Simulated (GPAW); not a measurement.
# IrRu (P4/mmm) in GPAW: convergence with smearing width (eV)

Aim: find how far smearing width (eV) must go before the results for IrRu settle, at PBE. This setting moves, with any that are tied to it; all else stays.

All numbers are computed with GPAW 26.7.0; they aren't measurements. Logs are shortened: lines on timing, memory, paths and dates and some standing lists are left out, and cuts for length are marked. The log counts tension as positive stress, the text compression.

## (1) The structure

Symmetry: P4/mmm, No. 123, tetragonal system. The conventional cell has a = 2.758 Å, b = 2.758 Å, c = 3.900 Å, α = 90.00°, β = 90.00°, γ = 90.00°. Ru (site symmetry 4/mmm) has 8 Ir at 2.76 Å and 4 Ru at 2.76 Å as nearest neighbours. Around Ir (site symmetry 4/mmm) lie 8 Ru at 2.76 Å and 4 Ir at 2.76 Å.

The cell was built by a generator and needn't be a form met in nature.

## (2) With smearing width (eV) 0.5

The input, run.py:

```python
from ase.dft.bandgap import bandgap
from ase.io import read, write
from ase.units import GPa
from gpaw import GPAW, PW

atoms = read('POSCAR')

calc = GPAW(mode=PW(600),
            xc='PBE',
            kpts={'size': (7, 7, 5), 'gamma': True},
            occupations={'name': 'marzari-vanderbilt', 'width': 0.5},
            nbands=29,
            convergence={'density': 1e-05, 'energy': 1e-05},
            maxiter=100,
            txt='gpaw.txt')
atoms.calc = calc
energy = atoms.get_potential_energy()
forces = atoms.get_forces()
stress = atoms.get_stress()
calc.write('gs.gpw')
write('result.traj', atoms)
print(f'Energy: {energy:.6f} eV')
print('Forces (eV/A):')
print(forces.round(4))
print('Stress (GPa):', (stress / GPa).round(3))
print('Fermi level:', round(calc.get_fermi_level(), 4), 'eV')
print(f'Gap: {bandgap(calc)[0]:.4f} eV, direct: {bandgap(calc, direct=True)[0]:.4f} eV')
```

The input, POSCAR:

```
IrRu
1.0
    2.7576862800      0.0000000000      0.0000000000
    0.0000000000      2.7576862800      0.0000000000
    0.0000000000      0.0000000000      3.8997364100
Ru Ir
1 1
Direct
    0.0000000000      0.0000000000      0.0000000000
    0.5000000000      0.5000000000      0.5000000000
```

Potentials or basis: GPAW PAW data sets (gpaw-data 1.2.1), pw.

Command:

```
OMP_NUM_THREADS=1 python run.py
```

It took 14 s on 1 thread of Arm Neoverse V2, shared host; peak memory 0.16 GiB.

Results:

| Quantity | Value |
| --- | --- |
| Free energy | -18.8678 eV |
| Pressure | -15.7 GPa |
| Band gap on the k mesh | none (metal or under the smearing width) |

## (3) With smearing width (eV) 0.3

Changes to run.py since step 2:

```diff
@@ -10,3 +10,3 @@
             kpts={'size': (7, 7, 5), 'gamma': True},
-            occupations={'name': 'marzari-vanderbilt', 'width': 0.5},
+            occupations={'name': 'marzari-vanderbilt', 'width': 0.3},
             nbands=29,
```

POSCAR is that of step 2.

Potentials or basis: GPAW PAW data sets (gpaw-data 1.2.1), pw.

Command:

```
OMP_NUM_THREADS=1 python run.py
```

It took 14 s on 1 thread of Arm Neoverse V2, shared host; peak memory 0.15 GiB.

Results:

```yaml
Free_energy: -18.8934 eV
Pressure: -15.7 GPa
Band_gap_on_the_k_mesh: none (metal or under the smearing width)
```

## (4) With smearing width (eV) 0.2

Changes to run.py since step 3:

```diff
@@ -10,3 +10,3 @@
             kpts={'size': (7, 7, 5), 'gamma': True},
-            occupations={'name': 'marzari-vanderbilt', 'width': 0.3},
+            occupations={'name': 'marzari-vanderbilt', 'width': 0.2},
             nbands=29,
```

POSCAR is that of step 3.

Command:

```
OMP_NUM_THREADS=1 python run.py
```

Wall time 14 s (1 thread of Arm Neoverse V2, shared host); peak memory 0.16 GiB.

It converged, with:

```
Free energy            : -18.8970 eV
Pressure               : -15.4 GPa
Band gap on the k mesh : none (metal or under the smearing width)
```

## (5) With smearing width (eV) 0.15

Changes to run.py since step 4:

```diff
@@ -10,3 +10,3 @@
             kpts={'size': (7, 7, 5), 'gamma': True},
-            occupations={'name': 'marzari-vanderbilt', 'width': 0.2},
+            occupations={'name': 'marzari-vanderbilt', 'width': 0.15},
             nbands=29,
```

POSCAR is that of step 4.

Command:

```
OMP_NUM_THREADS=1 python run.py
```

Run time: 14 s. Hardware: 1 thread of Arm Neoverse V2, shared host; peak memory 0.16 GiB.

The run converged. Its results:

| Property | Result |
| --- | --- |
| Free energy | -18.8953 eV |
| Pressure | -15.3 GPa |
| Band gap on the k mesh | none (metal or under the smearing width) |

## (6) With smearing width (eV) 0.1

Changes to run.py since step 5:

```diff
@@ -10,3 +10,3 @@
             kpts={'size': (7, 7, 5), 'gamma': True},
-            occupations={'name': 'marzari-vanderbilt', 'width': 0.15},
+            occupations={'name': 'marzari-vanderbilt', 'width': 0.1},
             nbands=29,
```

POSCAR is that of step 5.

Potentials or basis: GPAW PAW data sets (gpaw-data 1.2.1), pw.

Command:

```
OMP_NUM_THREADS=1 python run.py
```

Run time: 14 s. Hardware: 1 thread of Arm Neoverse V2, shared host; peak memory 0.16 GiB.

It converged, with:

```yaml
Free_energy: -18.8940 eV
Pressure: -15.4 GPa
Band_gap_on_the_k_mesh: none (metal or under the smearing width)
```

## (7) With smearing width (eV) 0.05

Changes to run.py since step 6:

```diff
@@ -10,3 +10,3 @@
             kpts={'size': (7, 7, 5), 'gamma': True},
-            occupations={'name': 'marzari-vanderbilt', 'width': 0.1},
+            occupations={'name': 'marzari-vanderbilt', 'width': 0.05},
             nbands=29,
```

POSCAR is that of step 6.

Command:

```
OMP_NUM_THREADS=1 python run.py
```

It took 15 s on 1 thread of Arm Neoverse V2, shared host; peak memory 0.16 GiB.

It converged, with:

```yaml
Free_energy: -18.8933 eV
Pressure: -15.4 GPa
Band_gap_on_the_k_mesh: none (metal or under the smearing width)
```

## (8) With smearing width (eV) 0.025

Changes to run.py since step 7:

```diff
@@ -10,3 +10,3 @@
             kpts={'size': (7, 7, 5), 'gamma': True},
-            occupations={'name': 'marzari-vanderbilt', 'width': 0.05},
+            occupations={'name': 'marzari-vanderbilt', 'width': 0.025},
             nbands=29,
```

POSCAR is that of step 7.

Command:

```
OMP_NUM_THREADS=1 python run.py
```

Run time: 15 s. Hardware: 1 thread of Arm Neoverse V2, shared host; peak memory 0.16 GiB.

Results (log left out):

```yaml
Free_energy: -18.8934 eV
Pressure: -15.3 GPa
Band_gap_on_the_k_mesh: none (metal or under the smearing width)
```

## (9) With smearing width (eV) 0.01

Changes to run.py since step 8:

```diff
@@ -10,3 +10,3 @@
             kpts={'size': (7, 7, 5), 'gamma': True},
-            occupations={'name': 'marzari-vanderbilt', 'width': 0.025},
+            occupations={'name': 'marzari-vanderbilt', 'width': 0.01},
             nbands=29,
```

POSCAR is that of step 8.

Potentials or basis: GPAW PAW data sets (gpaw-data 1.2.1), pw.

Command:

```
OMP_NUM_THREADS=1 python run.py
```

gpaw.txt:

```text
__  _  _
 | _ |_)|_||  |
 |__||  | ||/\| - 26.7.0

Input parameters:
  mode=PW(ecut=600.0),
  convergence={'density': 1e-05, 'energy': 1e-05},
  kpts=MonkhorstPack(size=(7, 7, 5), gamma=True),
  maxiter=100,
  nbands=29,
  occupations=Occupations(name='marzari-vanderbilt', width=0.01),
  xc=XC(name='PBE')

Diagonalizing LCAO Hamiltonian
Converting LCAO to pw mode
   .------.
  /|      |
 * |      |
 | | Ir   |
 | |      |
 | .------.
 |/      /
 Ru-----*

Atoms  # Å, Bohr magnetons
|   | symbol |        x |        y |        z |    initial magnetic moments |
|---|--------|----------|----------|----------|-----------------------------|
| 0 |     Ru | 0.000000 | 0.000000 | 0.000000 | ( 0.0000,  0.0000,  0.0000) |
| 1 |     Ir | 1.378843 | 1.378843 | 1.949868 | ( 0.0000,  0.0000,  0.0000) |

Unit cell  # Å
| periodic |        x |        y |        z |  lengths |    angles |
|----------|----------|----------|----------|----------|-----------|
|      yes | 2.757686 | 0.000000 | 0.000000 | 2.757686 | 90.000000 |
|      yes | 0.000000 | 2.757686 | 0.000000 | 2.757686 | 90.000000 |
|      yes | 0.000000 | 0.000000 | 3.899736 | 3.899736 | 90.000000 |

Number of symmetries: 16
Symmetry operations  # r_c * U_cc + t_c -> r_c
|    | kind |            matrix            |
|----|------|------------------------------|
|  0 |  E   |  1, 0, 0,  0, 1, 0,  0, 0, 1 |
|  1 |  σ   |  1, 0, 0,  0, 1, 0,  0, 0,-1 |
|  2 |  σ   |  1, 0, 0,  0,-1, 0,  0, 0, 1 |
|  3 |  C2  |  1, 0, 0,  0,-1, 0,  0, 0,-1 |
|  4 |  σ   |  0, 1, 0,  1, 0, 0,  0, 0, 1 |
|  5 |  C2  |  0, 1, 0,  1, 0, 0,  0, 0,-1 |
|  6 |  C4  |  0, 1, 0, -1, 0, 0,  0, 0, 1 |
|  7 |  S4  |  0, 1, 0, -1, 0, 0,  0, 0,-1 |
|  8 |  C4  |  0,-1, 0,  1, 0, 0,  0, 0, 1 |
|  9 |  S4  |  0,-1, 0,  1, 0, 0,  0, 0,-1 |
| 10 |  σ   |  0,-1, 0, -1, 0, 0,  0, 0, 1 |
| 11 |  C2  |  0,-1, 0, -1, 0, 0,  0, 0,-1 |
| 12 |  σ   | -1, 0, 0,  0, 1, 0,  0, 0, 1 |
| 13 |  C2  | -1, 0, 0,  0, 1, 0,  0, 0,-1 |
| 14 |  C2  | -1, 0, 0,  0,-1, 0,  0, 0, 1 |
| 15 |  i   | -1, 0, 0,  0,-1, 0,  0, 0,-1 |

BZ-sampling:
  Number of BZ points: 245
  Number of IBZ points: 30

  Monkhorst-Pack size: [7, 7, 5]
  Monkhorst-Pack shift: [0, 0, 0]

K-points  # in reciprocal-cell coordinates
|     |                                coordinates |     weight |
|-----|--------------------------------------------|------------|
|   0 | (  0.00000000,   0.00000000,   0.00000000) | 0.00408163 |
|   1 | (  0.00000000,   0.00000000,   0.20000000) | 0.00816327 |
|   2 | (  0.00000000,   0.00000000,   0.40000000) | 0.00816327 |
|   3 | (  0.14285714,   0.00000000,   0.00000000) | 0.01632653 |
|   4 | (  0.14285714,   0.00000000,   0.20000000) | 0.03265306 |
|   5 | (  0.14285714,   0.00000000,   0.40000000) | 0.03265306 |
|   6 | (  0.14285714,   0.14285714,   0.00000000) | 0.01632653 |
|   7 | (  0.14285714,   0.14285714,   0.20000000) | 0.03265306 |
|   8 | (  0.14285714,   0.14285714,   0.40000000) | 0.03265306 |
|   9 | (  0.28571429,   0.00000000,   0.00000000) | 0.01632653 |
| ... |                                            |            |
|  29 | (  0.42857143,   0.42857143,   0.40000000) | 0.03265306 |

Plane wave coefficients: 1003
Cutoff: 600.0 eV

Spin-components: 1 (collinear spins)
Bands:           29
Projectors:      12
Spin-degeneracy: 2
Datatype:        complex128

Parallelization:
  kpt:    1
  domain: 1
  band:   1

Density:
  Valence electrons: 31.0
  Components: 1
  Grid points: [16 16 24]
  Charge: 0.0  # |e|

Potential:
  Grid points: [16 16 24]

species:
  Ru:
    name:    Ruthenium
    Z:       44.0
    valence: 16
    core:    28
    charge:  0.0  # [|e|]
    compensation charges:
      type: gauss
      rc: 0.39  # [Å]
      lmax: 2
    cutoffs:
      filter: 2.16  # [Å]
      core: 1.30  # [Å]
    projectors
    | kind |    occ | energy [eV] | rcut [Å] |
    |------|--------|-------------|----------|
    |   4s |  2.000 |     -76.316 |    1.281 |
    |   5s |  1.000 |      -4.236 |    1.281 |
    |   4p |  6.000 |     -46.423 |    1.286 |
    |   5p |  0.000 |      -0.913 |    1.286 |
    |   4d |  7.000 |      -5.203 |    1.254 |
    |    d |        |      22.008 |    1.254 |

    Using partial waves for Ru as LCAO basis

  Ir:
    name:    Iridium
    Z:       77.0
    valence: 15
    core:    62
    charge:  0.0  # [|e|]
    compensation charges:
      type: gauss
      rc: 0.40  # [Å]
      lmax: 2
    cutoffs:
      filter: 2.40  # [Å]
      core: 2.36  # [Å]
    projectors
    | kind |    occ | energy [eV] | rcut [Å] |
    |------|--------|-------------|----------|
    |   6s |  2.000 |      -6.307 |    1.296 |
    |   5p |  6.000 |     -54.741 |    1.328 |
    |   6p |  0.000 |      -1.224 |    1.328 |
    |   5d |  7.000 |      -7.169 |    1.286 |
    |    s |        |      20.905 |    1.296 |
    |    d |        |      20.043 |    1.286 |

    Using partial waves for Ir as LCAO basis

Reference energy: -607729.974318  # eV

eigensolver:
  PPCG
  Converge bands: occupied
  niter=2

density mixing:
  MSR1-Mixer
  Pratt-step length: 0.05
  Maximum mixing coefficient: 0.75
  Old densities: 10
  SVD Regularization: 0.005
  Good broyden scale: 1.0
  Trust region scale: 1.0
  Backstep threshold: 4.0
  History deletion threshold: 6.0
  Fourier metric: weight=20.0, sigma=0.015

occupation numbers:
  Marzari-Vanderbilt:
    width: 0.0100  # eV

poisson solver:
  ecut: 4800.0  # eV

xc functional:
  name: PBE with 2 nearest neighbor stencil

convergence criteria:
- Maximum integral of absolute [dens]ity change: 1e-05 electrons / valence electron
- Maximum [total energy] change in last 3 cyles: 1e-05 eV / valence electron
- Maximum integral of absolute [eigenst]ate change: 4e-08 eV^2 / valence electron
maximum number of iterations: 100

SCF iterations
|iter     | |      energy | eigst |  dens |
|---------|-|-------------|-------|-------|
|iter:   1| |  -20.336312 | +0.13 |       |
|iter:   2| |  -19.697476 | -2.52 | -1.10 |
|iter:   3| |  -18.986391 | -2.34 | -1.22 |
|iter:   4| |  -18.925489 | -2.73 | -1.57 |
|iter:   5| |  -18.887602 | -3.44 | -1.75 |
|iter:   6| |  -18.893857 | -3.44 | -2.27 |
|iter:   7| |  -18.893321 | -4.41 | -2.53 |
|iter:   8| |  -18.893295 | -5.76 | -3.29 |
|iter:   9| |  -18.893293c| -6.97 | -3.88 |
|iter:  10| |  -18.893293c| -8.55c| -4.56 |
|iter:  11| |  -18.893293c| -8.39c| -5.27c|

Converged in 11 steps
Energy contributions relative to reference atoms: (reference = -607729.974318)

Energy contributions:
  Kinetic:         -12.588158
  Coulomb:           6.816890
  Zero:             -0.348880
  External:          0.000000
  Xc:              -12.773045
  Entropy:          -0.000100
  Spinorbit:         0.000000
  ----------------------------
  Free energy:     -18.893293
  Extrapolated:    -18.893293

dipole moment: (-9.636218, -9.636218, -13.626898)  # |e|*Ang

Fermi level: 12.819
Eigenvalues  # (at kpt = [0.000, 0.000, 0.000])
| band index |      eig [eV] | occ [0-2] |
|------------|---------------|-----------|
|          0 |       -60.109 |     2.000 |
|        ... |               |           |
|          7 |         3.727 |     2.000 |
|          8 |         6.418 |     2.000 |
|          9 |         6.767 |     2.000 |
|         10 |         9.903 |     2.000 |
|         11 |         9.903 |     2.000 |
|         12 |        10.017 |     2.000 |
[... 8 lines left out ...]
|         21 |        25.025 |     0.000 |
|         22 |        27.582 |     0.000 |
|        ... |               |           |
|         28 |        37.851 |     0.000 |

No gap
No difference between direct/indirect transitions

Forces  # eV/Ang
|        x |       y |       z |
|----------|---------|---------|
| -0.00000 | 0.00000 | 0.00000 |  # Ru   0
| -0.00000 | 0.00000 | 0.00000 |  # Ir   1

Stress tensor  # eV/Ang^3
|        x |        y |        z |
|----------|----------|----------|
| 0.100907 | 0.000000 | 0.000000 |
| 0.000000 | 0.100907 | 0.000000 |
| 0.000000 | 0.000000 | 0.085622 |

# Writing to gs.gpw (mode='')
```

It took 16 s on 1 thread of Arm Neoverse V2, shared host; peak memory 0.15 GiB.

Results:

* Free energy: -18.8933 eV
* Pressure: -15.4 GPa
* Band gap on the k mesh: none (metal or under the smearing width)

## (10) Summary

```
smearing width (eV)  energy less the tightest run, at zero smearing (meV/atom)  pressure (GPa)  SCF cycles  CPU time (s)  peak memory (GiB)
                0.5                                                      12.72          -15.67          10            14               0.16
                0.3                                                      -0.07          -15.67          11            14               0.15
                0.2                                                      -1.83          -15.35          11            14               0.16
               0.15                                                      -0.98          -15.33          11            14               0.16
                0.1                                                      -0.36          -15.35          11            14               0.16
               0.05                                                      -0.01          -15.35          11            15               0.16
              0.025                                                      -0.05          -15.35          11            15               0.16
               0.01                                                       0.00          -15.35          11            16               0.15
```

Against the tightest run, the energy stays within 1 meV/atom from 0.15 on; the pressure stays within 0.1 GPa from 0.2 on. Narrower smearing needs a denser k mesh, so at a fixed mesh the narrowest width isn't the most accurate. The tightest run that finished is the yardstick and may itself not be fully converged.

Caveats: this smearing can pin the Fermi level at a band edge; so large a pressure means that the cell lies far from this level's equilibrium, or that cutoff or potentials fall short.
